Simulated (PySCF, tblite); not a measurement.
# C7H12B2S: geometry, infrared bands and NMR shifts, part 2 of 2

tblite 0.8.0 and PySCF 2.14.0. Atoms count from 0.

### 4 Nuclear shieldings: PBE0/pcSseg-1

What the job is given:

```
{"job": {"kind": "nmr", "xc": "PBE0", "basis": "pcSseg-1"}, "charge": 0, "multiplicity": 1}
B     -3.347736    -1.354702    -0.122109
C     -2.226012    -0.254870    -0.199512
C     -2.056759     0.594821     1.065715
C     -0.839422    -0.780942    -0.644234
B      0.207209     0.354838    -0.971114
C      1.633785     0.301362    -0.429571
C      2.676798     1.170016    -0.668405
C      3.872597     0.840933    -0.011867
C      3.750614    -0.288999     0.741397
S      2.181658    -0.959084     0.654172
H     -4.181830    -1.301989     0.695558
H     -3.377796    -2.213876    -0.915459
H     -2.571984     0.422894    -0.996978
H     -3.007865     1.018934     1.379909
H     -1.670057    -0.016132     1.878971
H     -1.352210     1.407300     0.890569
H     -0.478218    -1.475932     0.118432
H     -0.982320    -1.374781    -1.552800
H     -0.091770     1.256124    -1.661478
H      2.569659     2.027842    -1.309225
H      4.782085     1.410566    -0.089308
H      4.499163    -0.764937     1.344918
```

Method: GIAO PBE0/pcSseg-1 NMR shielding, non-relativistic, gas phase.

What it wrote:

```text
coarse grid: 18840 points
cycle   1  E = -721.0958189563  dE =  1.292e+00  |g| = 4.629e-01  |ddm| = 4.295e+00
cycle   2  E = -721.0671698329  dE =  2.865e-02  |g| = 5.708e-01  |ddm| = 1.070e+00
cycle   3  E = -721.1549342998  dE = -8.776e-02  |g| = 1.148e-01  |ddm| = 6.854e-01
cycle   4  E = -721.1580591115  dE = -3.125e-03  |g| = 4.935e-02  |ddm| = 1.601e-01
cycle   5  E = -721.1586739995  dE = -6.149e-04  |g| = 1.308e-02  |ddm| = 5.575e-02
cycle   6  E = -721.1587157509  dE = -4.175e-05  |g| = 5.632e-03  |ddm| = 2.013e-02
cycle   7  E = -721.1587241175  dE = -8.367e-06  |g| = 1.436e-03  |ddm| = 7.253e-03
final grid: 177088 points
cycle   8  E = -721.2181280799  dE = -5.220e-05  |g| = 1.044e-02  |ddm| = 3.835e-02
cycle   9  E = -721.2181076933  dE =  2.039e-05  |g| = 1.364e-02  |ddm| = 2.334e-02
cycle  10  E = -721.2181563763  dE = -4.868e-05  |g| = 1.435e-03  |ddm| = 1.462e-02
cycle  11  E = -721.2181569398  dE = -5.635e-07  |g| = 4.963e-04  |ddm| = 2.243e-03
cycle  12  E = -721.2181570033  dE = -6.353e-08  |g| = 1.023e-04  |ddm| = 5.231e-04
cycle  13  E = -721.2181570054  dE = -2.122e-09  |g| = 5.140e-05  |ddm| = 1.408e-04
cycle  14  E = -721.2181570061  dE = -6.426e-10  |g| = 1.610e-05  |ddm| = 5.673e-05
converged SCF energy = -721.2181570061

GIAO shielding tensors (ppm)
atom      isotropic    diamagn.    paramagn.     s11        s22        s33       span
  0 B        6.303     190.886    -184.583    -68.825    -28.626    116.361    185.186
  1 C      145.034     247.391    -102.358    113.765    147.529    173.807     60.042
  2 C      161.006     249.148     -88.142    138.341    163.245    181.431     43.090
  3 C      151.609     253.070    -101.461    122.754    157.021    175.054     52.300
  4 B       32.633     190.665    -158.033    -32.201     15.526    114.573    146.773
  5 C       26.362     258.957    -232.596    -50.781     -1.088    130.954    181.735
  6 C       36.573     250.120    -213.546    -44.097     10.966    142.851    186.948
  7 C       53.494     256.429    -202.935    -28.295     39.796    148.982    177.277
  8 C       38.238     266.036    -227.799    -60.129     28.488    146.354    206.483
  9 S      237.076    1058.505    -821.429     81.829    221.224    408.176    326.347
 10 H       23.747      29.066      -5.319     15.388     27.372     28.481     13.094
 11 H       23.672      29.092      -5.421     14.933     27.165     28.917     13.984
 12 H       29.870      30.774      -0.904     24.648     29.791     35.172     10.524
 13 H       30.018      29.911       0.107     26.104     26.678     37.272     11.168
 14 H       30.512      31.734      -1.222     26.735     29.976     34.826      8.091
 15 H       31.008      31.871      -0.863     26.451     31.523     35.050      8.599
 16 H       29.661      34.525      -4.864     25.490     28.747     34.745      9.255
 17 H       29.711      32.337      -2.625     25.085     28.486     35.563     10.477
 18 H       24.335      32.231      -7.896     19.600     25.271     28.134      8.534
 19 H       23.758      31.604      -7.846     20.973     23.506     26.795      5.822
 20 H       24.220      29.239      -5.019     21.111     24.508     27.042      5.931
 21 H       23.811      30.966      -7.155     21.132     23.147     27.153      6.022
```

Run time: 62 s. Hardware: 1 thread of Arm Neoverse V1, shared host; peak memory 1 GiB.

The references, computed at this level on geometries of the same kind, shield at (ppm): ¹H TMS 31.72, ¹³C TMS 186.9, ¹¹B BF3·OEt2 100.1, ³³S CS2 504. Their shielding less the atom's gives the shift. The references are single molecules in the gas phase. Atoms listed in one row are averaged.

```
        atoms                                          environment  σ (ppm)  δ (ppm)  δ scaled to CDCl3
           C5  substituted aromatic carbon next to the ring sulfur     26.4    160.6              150.4
           C6                                          aromatic CH     36.6    150.4              144.8
           C8                  aromatic CH next to the ring sulfur     38.2    148.7              138.8
           C7                                          aromatic CH     53.5    133.4              128.3
           C1                                   sp3 CH bonded to B    145.0     41.9               39.0
           C3                                  sp3 CH2 bonded to B    151.6     35.3               32.6
           C2                                        methyl carbon    161.0     25.9               23.4
     H10, H11                      hydrogen on a boron bonded to C    23.71     8.01                  –
          H19                           hydrogen on an aromatic CH    23.76     7.96               7.61
          H21   hydrogen on an aromatic CH next to the ring sulfur    23.81     7.91               7.56
          H20                           hydrogen on an aromatic CH    24.22     7.50               7.17
          H18                    hydrogen on a boron bonded to 2 C    24.34     7.38                  –
          H16                   hydrogen on an sp3 CH2 bonded to B    29.66     2.06               2.04
          H17                   hydrogen on an sp3 CH2 bonded to B    29.71     2.01               2.00
          H12                    hydrogen on an sp3 CH bonded to B    29.87     1.85               1.85
H13, H14, H15                          hydrogen on a methyl carbon    30.51     1.20               1.24
           B0                               boron bonded to C, 2 H      6.3     93.8                  –
           B4                               boron bonded to 2 C, H     32.6     67.4                  –
           S9                                 aromatic ring sulfur      237      267                  –
```

The scaled column applies a straight-line fit of computed shieldings to shifts measured in CDCl3, with any fitted terms for Cl, Br or S neighbours (root-mean-square error 0.16 ppm for H, 1.9 ppm for C).

The run also stored atomic charges by several schemes (e):

```csv
atoms,Mulliken,IAO,Hirshfeld,ESP fit
B0,0.24,0.08,0.17,0.24
C1,-0.51,-0.23,-0.08,0.34
C2,-0.22,-0.41,-0.12,-0.40
C3,-0.42,-0.39,-0.14,-0.37
B4,0.50,0.11,0.13,0.29
C5,-0.52,-0.27,-0.11,-0.18
C6,-0.05,-0.13,-0.05,-0.01
C7,-0.04,-0.19,-0.07,-0.28
C8,-0.25,-0.29,-0.06,-0.14
S9,0.25,0.35,0.13,0.02
```

Mayer bond orders: B0–C1 0.98, C1–C2 1.04, C1–C3 1.01, C3–B4 0.96, B4–C5 0.95, C5–C6 1.51, C6–C7 1.32, C7–C8 1.52, C8–S9 1.23, S9–C5 1.15.

Ring of atoms C5, C6, C7, C8, S9: NICS(0) -11.4, NICS(1) -11.5, NICS(1)zz -27.4 ppm (means of both faces).

Orbitals, density, ELF and potential are computed afterwards from the orbital file.

Frontier orbitals at PBE0/pcSseg-1, with the share of their density that lies nearest to each atom:

```csv
orbital,energy (eV),lies on
HOMO,-7.32,C5 33 %; C8 27 %; C7 13 %
LUMO,-1.86,"B4 27 %; C6, C8 about 14 % each; S9 12 %"
```

ELF in a plane through or near 8 of the atoms.

Ten even steps from ' ' (0.00) to '@' (1.00):
```
                                                        
                                                        
                                                        
              ..**--    ..++==                          
              %%@@@@    ++@@@@::                        
              @@@@@@::  %%@@@@--  ==@@%%..              
              ##@@@@..  ##@@@@::  %%@@@@::              
      ::++::  ==****::::++####....@@@@@@::              
      **@@%%++%%::******####++++==**%%**::              
      ==####**%%**%%....@@..@@##%%**==%%::  ..          
      ..--++****..======##==%%..##%%##%%  ::--..        
          --##**  --%%**::..**==++++**--**====..        
          ::****==**####::..@@@@##....--++++--..        
          ..==++++####%%==  @@@@##    ::++--..          
          ..::--==%%@@@@**  **@@++    ..--..            
                ..**%%%%++    ..                        
                  --**++::                              
                    ....                                
                                                        
                                                        
```
The map spans 15.1 Å across and 9.2 Å up, centred on the molecule. Atoms in the plane (x, y in Å): B0 (3.5, -0.6), C3 (1.0, -0.3), B4 (-0.3, 0.6), C5 (-1.7, 0.1), C6 (-2.8, 0.9), H12 (2.4, 1.2), H16 (0.7, -1.3), H19 (-2.9, 1.9).

On the surface of density 0.002 e/bohr³ the electrostatic potential runs from -0.48 V near C5 to 1.26 V near B0.

### 5 What came out

This closing draws on all 2 parts.

```
                                                              quantity                                                     value
                             strongest single infrared mode (GFN2-xTB)                                     1220 cm⁻¹, 184 km/mol
                                          zero-point energy (GFN2-xTB)                                            106.7 kcal/mol
                                ¹³C shifts against TMS (PBE0/pcSseg-1)          160.6, 150.4, 148.7, 133.4, 41.9, 35.3, 25.9 ppm
¹H shifts against TMS (PBE0/pcSseg-1, means over atoms taken as alike)  8.01, 7.96, 7.91, 7.50, 7.38, 2.06, 2.01, 1.85, 1.20 ppm
                           ¹¹B shifts against BF3·OEt2 (PBE0/pcSseg-1)                                            93.8, 67.4 ppm
                                ³³S shifts against CS2 (PBE0/pcSseg-1)                                                   267 ppm
                                 surface potential, least and greatest                                        -0.48 V and 1.26 V
```

The optimisation took 284 steps and gained 1.307 eV; among the close pairs (by a distance rule), C8–S9 changed most, from 1.908 to 1.708 Å. No mode is imaginary among the 60: a minimum at this level. The strongest single mode, at 1220 cm⁻¹, has its largest shares on B4, H20, C1 and H12 (the list is cut at 4 atoms). GFN2-xTB is a fitted tight-binding method: band positions and strengths are rough. Its intensities can rank the bands wrongly. At PBE0/pcSseg-1: The largest span, 326 ppm, is at S9, where the paramagnetic term is -821 ppm. NICS(1)zz of -27 ppm above the planar ring from C5 marks a diatropic (aromatic) ring current. At PBE0/pcSseg-1, counted by nearest atom on the grid, the HOMO lies on C5 33 %; C8 27 %, the LUMO on B4 27 %; C6, C8 about 14 % each.
